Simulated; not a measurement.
# BeTeO3: from a guess to a relaxed structure

Aim: relax a trial structure of BeTeO3 and see where it ends.

Method: DFT PBE, scalar-relativistic, plane waves, PAW.

### Step 1. The system as given

Symmetry: R-3m, No. 166, trigonal system. The conventional cell has a = 4.190 Å, b = 4.190 Å, c = 13.824 Å, α = 90.00°, β = 90.00°, γ = 120.00°. Be (site symmetry -3m) has 6 O at 2.10 Å as nearest neighbours. Around Te (site symmetry -3m) lie 6 O at 2.60 Å. O (site symmetry 2/m) has 2 Be at 2.10 Å and 4 O at 2.10 Å as nearest neighbours.

As a file:

```cif
data_structure
_symmetry_space_group_name_H-M 'R-3m:H'
_symmetry_Int_Tables_number 166
_cell_length_a 4.1904
_cell_length_b 4.1904
_cell_length_c 13.8245
_cell_angle_alpha 90.000
_cell_angle_beta 90.000
_cell_angle_gamma 120.000
_cell_volume 210.23
loop_
_atom_site_label
_atom_site_type_symbol
_atom_site_symmetry_multiplicity
_atom_site_Wyckoff_symbol
_atom_site_fract_x
_atom_site_fract_y
_atom_site_fract_z
_atom_site_occupancy
Be1 Be 3 a 0.00000 0.00000 0.00000 1
Te1 Te 3 b 0.66667 0.33333 0.83333 1
O1 O 9 e 0.50000 0.00000 0.00000 1
```

The cell is invented: random cell by space group and Wyckoff sites (R-3m, No. 166). The dimensions are guesses.

### Step 2. A first look at the guess

input.yaml

```yaml
crystal:
  lattice:
    - [2.09518843, 1.20965761, 4.60815224]
    - [-2.09518843, 1.20965761, 4.60815224]
    - [0.0, -2.41931521, 4.60815224]
  atoms:
    - { symbol: Be, position: [0.0, 0.0, 0.0] }
    - { symbol: Te, position: [0.5, 0.5, 0.5] }
    - { symbol: O, position: [0.5, 0.5, 0.0] }
    - { symbol: O, position: [0.0, 0.5, 0.5] }
    - { symbol: O, position: [0.5, 0.0, 0.5] }
basis:
  ecutwfc: 420
kpoints:
  mp_grid: { grid: [6, 6, 6] }
hamiltonian:
  xc: pbe
scf:
  occupations: { method: gaussian, width: 0.1 }
  lower_state_search: "off"
output:
  forces: true
  stress: true
  eigenvalues: true
```

Launch:

```bash
> dft run input.yaml --threads 1 --pin off --max-ram 2560MiB --backend cpu --events-out ev --progress --plain --runs-dir out
```

What it wrote, cut to the lines that bear on the results:

```text
Warning: RAYON_NUM_THREADS=1 ignored (pool sized by the plan → 1); use --threads N
[...]
Pseudopotentials: kind: paw
Pseudopotential: Be, paw, valence charge 2, recommended cutoff 420 eV (normal), Be.paw
Pseudopotential: Te, paw, valence charge 16, recommended cutoff 420 eV (normal), Te.paw
Pseudopotential: O, paw, valence charge 6, recommended cutoff 420 eV (normal), O.paw
Functional definition: PBE
[...]
Crystal: 5 atoms, lattice volume = 70.075 Å³
Basis set: ecut = 420 eV, 1365 PW (Γ), exchange–correlation on 72×72×72 points (8 copies of the dense FFT grid, shifted against one another)
Bands: 23, of which v1, the nominal top of the filled ones, is band 18 counted from 1 (17 counted from 0)
Symmetry: 12 space group operations
[...]
SCF converged after 7 iterations
Free energy (F): -8765.305272 eV
[...]
E sigma→0 (E₀):  -8765.297948 eV
Entropy (-TS):   -0.014649 eV (-2.930 meV/atom)
Fermi energy:    7.116070 eV
[...]
--- Forces (eV/Å), atoms counted from 1 ---
  atom   1  Be    -0.00000000    -0.00000000    -0.00000000
  atom   2  Te     0.00000000     0.00000000     0.00000000
  atom   3  O      0.00000000     0.00000000     0.00000000
  atom   4  O     -0.00000000    -0.00000000    -0.00000000
  atom   5  O     -0.00000000    -0.00000000     0.00000000
[...]
--- Stress (GPa, compression-positive) ---
       -6.825565      -0.000000       0.000000
       -0.000000      -6.825565       0.000000
        0.000000       0.000000      -5.184257
  P = ⅓ Tr σ = -6.2785 GPa (-62.785 kbar)
--- Band table (eV; the first three rows and the last of 32) ---
[... band rows left out ...]
[...]
```

Run time: 3.8 s. Hardware: 1 thread of Arm Neoverse V1, shared host; peak memory 0.35 GiB.

The probe gives pressure -6.3 GPa, largest force 0.00 eV/Å, gap on this mesh none (metal). A guess like this is first relaxed loosely on the coarse mesh.

### Step 3. A loose first relaxation

input.yaml, as its differences from that of step 2:

```diff
@@ -24 +24,6 @@
   eigenvalues: true
+relax:
+  adjacent_minimum: "off"
+  f_tol: 0.04
+  max_steps: 70
+  cell: { stress_tol: 0.4 }
```

Launch:

```bash
> dft run input.yaml --threads 1 --pin off --max-ram 2560MiB --backend cpu --events-out ev --progress --plain --runs-dir out
```

What it wrote:

```text
Warning: RAYON_NUM_THREADS=1 ignored (pool sized by the plan → 1); use --threads N
Engine: dft, aarch64-unknown-linux-gnu
[... 5 set-up lines as earlier in the session ...]
  parameter kappa = 0.804
  parameter beta = 0.06672455060314922
  exchange = pbe_x(kappa = kappa, mu = beta*pi^2/3)
  correlation = pbe_c(beta = beta)
Crystal: 5 atoms, lattice volume = 70.075 Å³
Basis set: ecut = 420 eV, 1365 PW (Γ), exchange–correlation on 72×72×72 points (8 copies of the dense FFT grid, shifted against one another)
Bands: 23, of which v1, the nominal top of the filled ones, is band 18 counted from 1 (17 counted from 0)
[... 1 set-up line as earlier in the session ...]
Space group: R-3m (ITA 166), of the structure as read, at distance tolerance 4.1e-5 Å
k-points: 32 of 216
Non-local potential: Be, projectors of the file, l = 0: 2, l = 1: 2, l = 2: 1
Non-local potential: Te, projectors of the file, l = 0: 2, l = 1: 2, l = 2: 2, l = 3: 2
Non-local potential: O, projectors of the file, l = 0: 2, l = 1: 2, l = 2: 1
PAW form: soft (Blöchl's): semilocal exchange-correlation on the pseudo side does not see the compensation charge
PAW one-centre angular grid: Be, 110 points (default); XC on 64 Gauss nodes
PAW one-centre angular grid: Te, 590 points (default); XC on 64 Gauss nodes
PAW one-centre angular grid: O, 110 points (default); XC on 64 Gauss nodes
Initial density: superposition of atomic densities (neutral atoms: chi_scale 0, normalization atom), corrected by the library's trained network
Initial wavefunctions: pseudopotential atomic-orbital guess
Functional: x = pbe(κ = 0.804, μ = 0.2195149727645171), c = pbe(β = 0.06672455060314922)
SCF iter   1: F=—  HF=-8765.317033 eV  |F-HF|=—  |Δ(HF+E_count)|=         —  Δρ=1.35e-2  dr2=7.52e-2  ethr=1.77e-3  ⟨swp⟩=6.2  Hψ=3667  notcnv=0
preconditioner: auto → Kerker (q_TF=auto, 2.442 Å⁻¹)  [metal: Δε(μ)=0.105 eV  Ē_g=9.776 eV  σ=0.100 eV  W_gap=0.45  n_scr=14 (ndim 8)  ℏωp=22.6 eV  f_vac=0.007  D(μ)=3.05/eV (n_scr^D=22)]
SCF iter   2: F=—  HF=-8765.307507 eV  |F-HF|=—  |Δ(HF+E_count)|=   9.53e-3  Δρ=6.10e-3  dr2=1.90e-2  ethr=2.09e-4  ⟨swp⟩=1.0  Hψ=992  notcnv=0
SCF iter   3: F=—  HF=-8765.305186 eV  |F-HF|=—  |Δ(HF+E_count)|=   2.32e-3  Δρ=6.96e-4  dr2=4.98e-4  ethr=5.27e-5  ⟨swp⟩=1.0  Hψ=723  notcnv=0
SCF iter   4: F=—  HF=-8765.305258 eV  |F-HF|=—  |Δ(HF+E_count)|=   7.18e-5  Δρ=2.97e-4  dr2=8.22e-5  ethr=1.38e-6  ⟨swp⟩=2.4  Hψ=1292  notcnv=0
SCF iter   5: F=—  HF=-8765.305269 eV  |F-HF|=—  |Δ(HF+E_count)|=   1.10e-5  Δρ=6.84e-5  dr2=4.22e-6  ethr=2.28e-7  ⟨swp⟩=2.2  Hψ=943  notcnv=0
SCF iter   6: F=—  HF=-8765.305272 eV  |F-HF|=—  |Δ(HF+E_count)|=   2.50e-6  Δρ=2.23e-5  dr2=6.69e-7  ethr=1.17e-8  ⟨swp⟩=2.2  Hψ=1100  notcnv=0
SCF iter   7: F=-8765.305272 eV  HF=-8765.305272 eV  |F-HF|=1.21e-8  |Δ(HF+E_count)|=   3.58e-7  Δρ=7.32e-6  dr2=5.17e-8  ethr=2.78e-10  ⟨swp⟩=4.9  Hψ=3393  notcnv=0
SCF 1 converged in 7 iterations: F = -8765.305272 eV  dr2 = 5.17e-8
relax step   1: F+E_penalty+E_count = -8765.30527213 eV  Δ(F+E_penalty+E_count) = +0.000e0 eV  max|allowed force component| = 5.568e-29 eV/Å  Δτ_max = 0.0000 Å  P = -6.278 GPa  Ω = 70.075 Å³  (7 SCF iters, dr2 threshold 1.00e-7 eV, accepted)
Crystal: 5 atoms, lattice volume = 64.757 Å³
Basis set: ecut = 420 eV, 1245 PW (Γ), exchange–correlation on 72×72×72 points (8 copies of the dense FFT grid, shifted against one another)
Initial density: handed on by an earlier stage of this run
Initial wavefunctions: those handed on with the density
iter 1 solved again at ethr=6.78e-5 eV; its pass at ethr=3.10e-3 eV (dr2=2.44e-2 eV) is discarded
SCF iter   1: F=—  HF=-8765.406461 eV  |F-HF|=—  |Δ(HF+E_count)|=         —  Δρ=7.37e-3  dr2=2.40e-2  ethr=6.78e-5  ⟨swp⟩=1.8  Hψ=4075  notcnv=0
preconditioner: auto → Kerker (q_TF=auto, 2.474 Å⁻¹)  [metal: Δε(μ)=0.034 eV  Ē_g=10.209 eV  σ=0.100 eV  W_gap=0.19  n_scr=14 (ndim 8)  ℏωp=23.5 eV  f_vac=0.000  D(μ)=3.55/eV (n_scr^D=34)]
SCF iter   2: F=—  HF=-8765.402338 eV  |F-HF|=—  |Δ(HF+E_count)|=   4.12e-3  Δρ=3.52e-3  dr2=6.03e-3  ethr=6.68e-5  ⟨swp⟩=1.1  Hψ=772  notcnv=0
SCF iter   3: F=—  HF=-8765.401413 eV  |F-HF|=—  |Δ(HF+E_count)|=   9.25e-4  Δρ=6.74e-4  dr2=2.62e-4  ethr=1.67e-5  ⟨swp⟩=2.8  Hψ=1161  notcnv=0
SCF iter   4: F=—  HF=-8765.401454 eV  |F-HF|=—  |Δ(HF+E_count)|=   4.05e-5  Δρ=1.31e-4  dr2=1.97e-5  ethr=7.29e-7  ⟨swp⟩=2.6  Hψ=1220  notcnv=0
SCF iter   5: F=—  HF=-8765.401459 eV  |F-HF|=—  |Δ(HF+E_count)|=   5.17e-6  Δρ=6.01e-5  dr2=2.57e-6  ethr=5.46e-8  ⟨swp⟩=2.9  Hψ=1348  notcnv=0
SCF iter   6: F=-8765.401460 eV  HF=-8765.401460 eV  |F-HF|=1.87e-8  |Δ(HF+E_count)|=   1.11e-6  Δρ=1.83e-5  dr2=3.15e-7  ethr=1.39e-9  ⟨swp⟩=6.7  Hψ=3334  notcnv=0
SCF 2 converged in 6 iterations: F = -8765.401460 eV  dr2 = 3.15e-7
relax step   2: F+E_penalty+E_count = -8765.40146001 eV  Δ(F+E_penalty+E_count) = -9.619e-2 eV  max|allowed force component| = 8.073e-29 eV/Å  Δτ_max = 0.0000 Å  P = +1.109 GPa  Ω = 64.757 Å³  energy of the carried Pulay correction = +1.809e-2 eV  (6 SCF iters, dr2 threshold 5.00e-7 eV, accepted)
Crystal: 5 atoms, lattice volume = 65.828 Å³
Basis set: ecut = 420 eV, 1287 PW (Γ), exchange–correlation on 72×72×72 points (8 copies of the dense FFT grid, shifted against one another)
iter 1 solved again at ethr=5.76e-5 eV; its pass at ethr=3.10e-3 eV (dr2=2.07e-2 eV) is discarded
SCF iter   1: F=—  HF=-8765.411571 eV  |F-HF|=—  |Δ(HF+E_count)|=         —  Δρ=5.00e-3  dr2=2.08e-2  ethr=5.76e-5  ⟨swp⟩=1.0  Hψ=3938  notcnv=0
preconditioner: auto → Kerker (q_TF=auto, 2.467 Å⁻¹)  [metal: Δε(μ)=0.041 eV  Ē_g=10.104 eV  σ=0.100 eV  W_gap=0.23  n_scr=14 (ndim 8)  ℏωp=23.3 eV  f_vac=0.001  D(μ)=2.98/eV (n_scr^D=22)]
SCF iter   2: F=—  HF=-8765.409619 eV  |F-HF|=—  |Δ(HF+E_count)|=   1.95e-3  Δρ=2.04e-3  dr2=4.85e-3  ethr=5.76e-5  ⟨swp⟩=1.0  Hψ=736  notcnv=0
SCF iter   3: F=—  HF=-8765.409113 eV  |F-HF|=—  |Δ(HF+E_count)|=   5.07e-4  Δρ=4.05e-4  dr2=1.57e-4  ethr=1.35e-5  ⟨swp⟩=1.0  Hψ=736  notcnv=0
SCF iter   4: F=—  HF=-8765.409096 eV  |F-HF|=—  |Δ(HF+E_count)|=   1.70e-5  Δρ=9.79e-5  dr2=9.38e-6  ethr=4.36e-7  ⟨swp⟩=2.4  Hψ=1021  notcnv=0
SCF iter   5: F=—  HF=-8765.409098 eV  |F-HF|=—  |Δ(HF+E_count)|=   2.02e-6  Δρ=4.49e-5  dr2=2.11e-6  ethr=2.61e-8  ⟨swp⟩=2.4  Hψ=1272  notcnv=0
SCF iter   6: F=-8765.409098 eV  HF=-8765.409098 eV  |F-HF|=9.13e-8  |Δ(HF+E_count)|=   2.08e-7  Δρ=1.58e-5  dr2=1.97e-7  ethr=1.39e-9  ⟨swp⟩=5.7  Hψ=3220  notcnv=0
SCF 3 converged in 6 iterations: F = -8765.409098 eV  dr2 = 1.97e-7
relax step   3: F+E_penalty+E_count = -8765.40909774 eV  Δ(F+E_penalty+E_count) = -7.638e-3 eV  max|allowed force component| = 1.344e-29 eV/Å  Δτ_max = 0.0000 Å  P = -0.557 GPa  Ω = 65.828 Å³  energy of the carried Pulay correction = +1.414e-2 eV  (6 SCF iters, dr2 threshold 5.00e-7 eV, accepted)
Crystal: 5 atoms, lattice volume = 65.703 Å³
Basis set: ecut = 420 eV, 1275 PW (Γ), exchange–correlation on 72×72×72 points (8 copies of the dense FFT grid, shifted against one another)
iter 1 solved again at ethr=3.70e-5 eV; its pass at ethr=3.10e-3 eV (dr2=1.33e-2 eV) is discarded
SCF iter   1: F=—  HF=-8765.416187 eV  |F-HF|=—  |Δ(HF+E_count)|=         —  Δρ=3.47e-3  dr2=1.27e-2  ethr=3.70e-5  ⟨swp⟩=1.0  Hψ=3915  notcnv=0
preconditioner: auto → Kerker (q_TF=auto, 2.468 Å⁻¹)  [metal: Δε(μ)=0.055 eV  Ē_g=10.135 eV  σ=0.100 eV  W_gap=0.29  n_scr=14 (ndim 8)  ℏωp=23.4 eV  f_vac=0.000  D(μ)=2.62/eV (n_scr^D=20)]
SCF iter   2: F=—  HF=-8765.414938 eV  |F-HF|=—  |Δ(HF+E_count)|=   1.25e-3  Δρ=1.50e-3  dr2=3.50e-3  ethr=3.52e-5  ⟨swp⟩=1.0  Hψ=736  notcnv=0
SCF iter   3: F=—  HF=-8765.414447 eV  |F-HF|=—  |Δ(HF+E_count)|=   4.91e-4  Δρ=3.24e-4  dr2=1.10e-4  ethr=9.73e-6  ⟨swp⟩=1.0  Hψ=736  notcnv=0
SCF iter   4: F=—  HF=-8765.414430 eV  |F-HF|=—  |Δ(HF+E_count)|=   1.70e-5  Δρ=8.86e-5  dr2=7.40e-6  ethr=3.05e-7  ⟨swp⟩=2.2  Hψ=1034  notcnv=0
SCF iter   5: F=—  HF=-8765.414432 eV  |F-HF|=—  |Δ(HF+E_count)|=   1.72e-6  Δρ=3.59e-5  dr2=1.47e-6  ethr=2.06e-8  ⟨swp⟩=2.6  Hψ=1289  notcnv=0
SCF iter   6: F=-8765.414432 eV  HF=-8765.414432 eV  |F-HF|=3.63e-8  |Δ(HF+E_count)|=   1.44e-7  Δρ=9.09e-6  dr2=7.20e-8  ethr=1.39e-9  ⟨swp⟩=5.7  Hψ=3074  notcnv=0
SCF 4 converged in 6 iterations: F = -8765.414432 eV  dr2 = 7.20e-8
relax step   4: F+E_penalty+E_count = -8765.41443186 eV  Δ(F+E_penalty+E_count) = -5.334e-3 eV  max|allowed force component| = 3.240e-29 eV/Å  Δτ_max = 0.0000 Å  P = -0.287 GPa  Ω = 65.703 Å³  energy of the carried Pulay correction = +1.433e-2 eV  (6 SCF iters, dr2 threshold 5.00e-7 eV, accepted)
Crystal: 5 atoms, lattice volume = 65.559 Å³
iter 1 solved again at ethr=2.97e-5 eV; its pass at ethr=3.10e-3 eV (dr2=1.07e-2 eV) is discarded
SCF iter   1: F=—  HF=-8765.417871 eV  |F-HF|=—  |Δ(HF+E_count)|=         —  Δρ=2.98e-3  dr2=1.00e-2  ethr=2.97e-5  ⟨swp⟩=1.0  Hψ=3915  notcnv=0
preconditioner: auto → Kerker (q_TF=auto, 2.469 Å⁻¹)  [metal: Δε(μ)=0.037 eV  Ē_g=10.164 eV  σ=0.100 eV  W_gap=0.20  n_scr=14 (ndim 8)  ℏωp=23.4 eV  f_vac=0.000  D(μ)=2.22/eV (n_scr^D=14)]
SCF iter   2: F=—  HF=-8765.416842 eV  |F-HF|=—  |Δ(HF+E_count)|=   1.03e-3  Δρ=1.40e-3  dr2=3.12e-3  ethr=2.78e-5  ⟨swp⟩=1.0  Hψ=736  notcnv=0
SCF iter   3: F=—  HF=-8765.416359 eV  |F-HF|=—  |Δ(HF+E_count)|=   4.83e-4  Δρ=2.83e-4  dr2=9.20e-5  ethr=8.68e-6  ⟨swp⟩=1.0  Hψ=736  notcnv=0
SCF iter   4: F=—  HF=-8765.416340 eV  |F-HF|=—  |Δ(HF+E_count)|=   1.90e-5  Δρ=8.69e-5  dr2=7.00e-6  ethr=2.56e-7  ⟨swp⟩=2.3  Hψ=1011  notcnv=0
SCF iter   5: F=—  HF=-8765.416342 eV  |F-HF|=—  |Δ(HF+E_count)|=   1.52e-6  Δρ=3.41e-5  dr2=1.30e-6  ethr=1.95e-8  ⟨swp⟩=2.6  Hψ=1271  notcnv=0
SCF iter   6: F=-8765.416342 eV  HF=-8765.416342 eV  |F-HF|=3.35e-8  |Δ(HF+E_count)|=   9.78e-8  Δρ=8.46e-6  dr2=6.79e-8  ethr=1.39e-9  ⟨swp⟩=5.5  Hψ=3013  notcnv=0
SCF 5 converged in 6 iterations: F = -8765.416342 eV  dr2 = 6.79e-8
relax step   5: F+E_penalty+E_count = -8765.41634207 eV  Δ(F+E_penalty+E_count) = -1.910e-3 eV  max|allowed force component| = 9.419e-29 eV/Å  Δτ_max = 0.0000 Å  P = +0.066 GPa  Ω = 65.559 Å³  energy of the carried Pulay correction = +1.458e-2 eV  (6 SCF iters, dr2 threshold 5.00e-7 eV, accepted)
Initial wavefunctions: pseudopotential atomic-orbital guess (no wavefunctions were taken with the density)
iter 1 solved again at ethr=1.65e-7 eV; its pass at ethr=3.10e-3 eV (dr2=5.94e-5 eV) is discarded
SCF iter   1: F=—  HF=-8765.406510 eV  |F-HF|=—  |Δ(HF+E_count)|=         —  Δρ=3.91e-4  dr2=1.66e-5  ethr=1.65e-7  ⟨swp⟩=3.0  Hψ=5600  notcnv=0
preconditioner: auto → Kerker (q_TF=auto, 2.469 Å⁻¹)  [metal: Δε(μ)=0.064 eV  Ē_g=10.175 eV  σ=0.100 eV  W_gap=0.35  n_scr=14 (ndim 8)  ℏωp=23.4 eV  f_vac=0.000  D(μ)=2.32/eV (n_scr^D=14)]
SCF iter   2: F=—  HF=-8765.406514 eV  |F-HF|=—  |Δ(HF+E_count)|=   4.31e-6  Δρ=1.89e-4  dr2=2.78e-6  ethr=4.62e-8  ⟨swp⟩=2.6  Hψ=1127  notcnv=0
SCF iter   3: F=—  HF=-8765.406521 eV  |F-HF|=—  |Δ(HF+E_count)|=   7.13e-6  Δρ=3.03e-5  dr2=2.04e-7  ethr=7.71e-9  ⟨swp⟩=2.0  Hψ=1138  notcnv=0
iter 4 did not close the SCF: its close was put off for the readings that it lacked (scf_convergence_deferred on its scf_iter line)
SCF iter   4: F=-8765.406522 eV  HF=-8765.406522 eV  |F-HF|=1.31e-9  |Δ(HF+E_count)|=   1.91e-7  Δρ=1.91e-6  dr2=2.56e-9  ethr=5.67e-10  ⟨swp⟩=2.7  Hψ=1149  notcnv=0
iter 5 did not close the SCF: its close was put off for the readings that it lacked (scf_convergence_deferred on its scf_iter line)
SCF iter   5: F=-8765.406522 eV  HF=-8765.406522 eV  |F-HF|=4.91e-11  |Δ(HF+E_count)|=  5.09e-11  Δρ=4.67e-7  dr2=2.94e-10  ethr=7.10e-12  ⟨swp⟩=2.2  Hψ=1056  notcnv=0
SCF iter   6: F=-8765.406522 eV  HF=-8765.406522 eV  |F-HF|=1.82e-12  |Δ(HF+E_count)|=  2.00e-11  Δρ=1.45e-7  dr2=1.96e-11  ethr=1.00e-12  ⟨swp⟩=2.8  Hψ=2728  notcnv=0
SCF 6 converged in 6 iterations: F = -8765.406522 eV  dr2 = 1.96e-11
relax step   6: F+E_penalty+E_count = -8765.40652162 eV  Δ(F+E_penalty+E_count) = +9.820e-3 eV  max|allowed force component| = 2.256e-29 eV/Å  Δτ_max = 0.0000 Å  P = -0.230 GPa  Ω = 65.559 Å³  stress off target by 3.18e-1 GPa  SCF on the basis re-selected at this cell (its energy is not comparable with the rows above)  (6 SCF iters)
basis re-selected at this cell: Δ(F+E_penalty+E_count) = +9.820e-3 eV, ΔP = -0.296 GPa vs the last step (what re-selecting the basis moved, of the pressure what is left beyond the Pulay correction that the steps carried, after the strain that the cell walked since its last selection, with what the two solves' SCF thresholds leave and, on support functions, any second-order correction that the steps lacked; it is no measure of the basis error at this ecutwfc). This SCF's stress stands 3.18e-1 GPa from its target on what of the cell is left free (relax.cell.stress_tol is 4.00e-1 GPa) and its largest allowed force component is 2.26e-29 eV/Å (relax.f_tol is 4.00e-2 eV/Å): within both
SCF converged after 6 iterations
Free energy (F): -8765.406522 eV
Harris-Foulkes:  -8765.406522 eV  (|F-HF|=1.82e-12)
Internal energy: -8765.394920 eV  (E = F + TS)
E sigma→0 (E₀):  -8765.400721 eV
Entropy (-TS):   -0.011601 eV (-2.320 meV/atom)
Fermi energy:    8.094066 eV
--- Per-component energies (eV) ---
  E_band       = -287.813018
  E_kinetic    = 711.760087
  E_local      = -2310.904895  (includes V_loc(G=0)·N_el)
  E_nonlocal   = -162.798311
  E_hartree    = 1178.679667
  E_xc         = -360.943012
  E_vxc        = -401.551151  (∫ρ·V_xc dr)
  E_paw        = -5190.371097  (= ΣΔE_a)
  E_vpaw       = -481.684801  (= ΣTr[D̂ρ^β])
  E_aug_tail   = 0.006714  (compensation charges beyond the density's cutoff)
  E_ewald      = -2630.824073
  E_smearing   = -0.011601  (= −TS)
  E_closure    = 0.000000  (closes the sum)
  Σ components = -8765.406522   (vs F -8765.406522, Δ=0.00e0)
--- Forces (eV/Å), atoms counted from 1 ---
  atom   1  Be    -0.00000000     0.00000000    -0.00000000
  atom   2  Te    -0.00000000     0.00000000     0.00000000
  atom   3  O     -0.00000000     0.00000000    -0.00000000
  atom   4  O      0.00000000    -0.00000000     0.00000000
  atom   5  O     -0.00000000    -0.00000000    -0.00000000
  max |Σ_I F_I| component: 5.55e-29 eV/Å
--- Stress (GPa, compression-positive) ---
       -0.185476      -0.000000      -0.000000
       -0.000000      -0.185476      -0.000000
       -0.000000      -0.000000      -0.318379
  P = ⅓ Tr σ = -0.2298 GPa (-2.298 kbar)
--- Band table (eV; the first three rows and the last of 32) ---
  k-point 0: bands = ["-29.6889", "-29.6125", "-29.6125", "-29.3865", "-29.3865", "-13.1975", "-8.6385", "-8.6385", "-2.8160", "-0.6006", "1.1113", "1.1113", "1.2693", "4.8905", "4.8905", "8.2894", "9.4696", "9.4696", "9.6620", "9.6620", "9.8459", "11.2724", "13.3462"]
  k-point 1: bands = ["-29.6885", "-29.6127", "-29.6126", "-29.3865", "-29.3858", "-13.0135", "-9.1024", "-8.6976", "-2.7821", "-0.0727", "1.1366", "1.5427", "1.6485", "4.5885", "4.7832", "7.8571", "8.3981", "8.8749", "9.3721", "9.4930", "10.9166", "11.0699", "12.3421"]
  k-point 2: bands = ["-29.6877", "-29.6131", "-29.6127", "-29.3864", "-29.3845", "-12.5059", "-10.0890", "-8.8106", "-2.6611", "0.4164", "1.6617", "2.6984", "2.7159", "4.3165", "4.5634", "6.5679", "6.7177", "7.3538", "9.2473", "9.3227", "10.5443", "11.3647", "12.5436"]
  k-point 31: bands = ["-29.6882", "-29.6123", "-29.6123", "-29.3865", "-29.3865", "-13.1283", "-8.6639", "-8.6639", "-4.3089", "0.2604", "1.1581", "1.1581", "4.4184", "5.6322", "5.6322", "7.1578", "8.1814", "8.1814", "8.2908", "9.4768", "9.4768", "10.8040", "11.7784"]
--- Relaxed structure (5 steps of the walk, 5 accepted, 1 SCFs on fresh bases) ---
  F+E_penalty+E_count = -8765.40652162 eV   max|allowed force component| = 2.256e-29 eV/Å   (the final SCF, on the basis selected at the relaxed cell)
  cell:  # Å, volume = 65.5591 Å³
    - [2.0380371841925604, 1.1766613185599764, 4.556360289828393]
    - [-2.0380371841925604, 1.1766613185599764, 4.556360289828393]
    - [-6.537260499209039e-33, -2.3533226321761487, 4.55636029110511]
  atoms:
    - { symbol: Be, position: [-1.2635237294413104e-33, 2.3191191692561003e-33, 4.322700309887848e-34] }
    - { symbol: Te, position: [0.4999999999999999, 0.4999999999999999, 0.49999999999999994] }
    - { symbol: O, position: [0.49999999999999994, 0.49999999999999994, 0.0] }
    - { symbol: O, position: [0.0, 0.49999999999999994, 0.5] }
    - { symbol: O, position: [0.49999999999999994, 0.0, 0.5] }
```

Wall time 21 s (1 thread of Arm Neoverse V1, shared host); peak memory 0.37 GiB.

Step by step:

```
step  energy from step 1 (eV/cell)  largest force component (eV/Å)  pressure (GPa)  volume (Å³)
   1                        0.0000                          0.0000           -6.28        70.08
   2                       -0.0962                          0.0000            1.11        64.76
   3                       -0.1038                          0.0000           -0.56        65.83
   4                       -0.1092                          0.0000           -0.29        65.70
   5                       -0.1111                          0.0000            0.07        65.56
   6                       -0.1012                          0.0000           -0.23        65.56
```

Step 1 is the start. Step 6 repeats the geometry before it on a plane-wave basis chosen anew for that cell, so its energy need not be comparable with the rows above.

Lengths and angles in the start's conventional setting:

|  | before | after | change |
| --- | --- | --- | --- |
| a (Å) | 4.190 | 4.076 | -2.7 % |
| b (Å) | 4.190 | 4.076 | -2.7 % |
| c (Å) | 13.824 | 13.669 | -1.1 % |
| volume (Å³/atom) | 14.02 | 13.11 | -6.4 % |
| shortest distance (Å) | 2.095 | 2.038 | -2.7 % |
| space group (0.01 Å) | R-3m | R-3m | same |

Forces and stress were held to the start's 12 operations: a distortion of lower symmetry was not tested.

(Continued in part 2 of 3.)
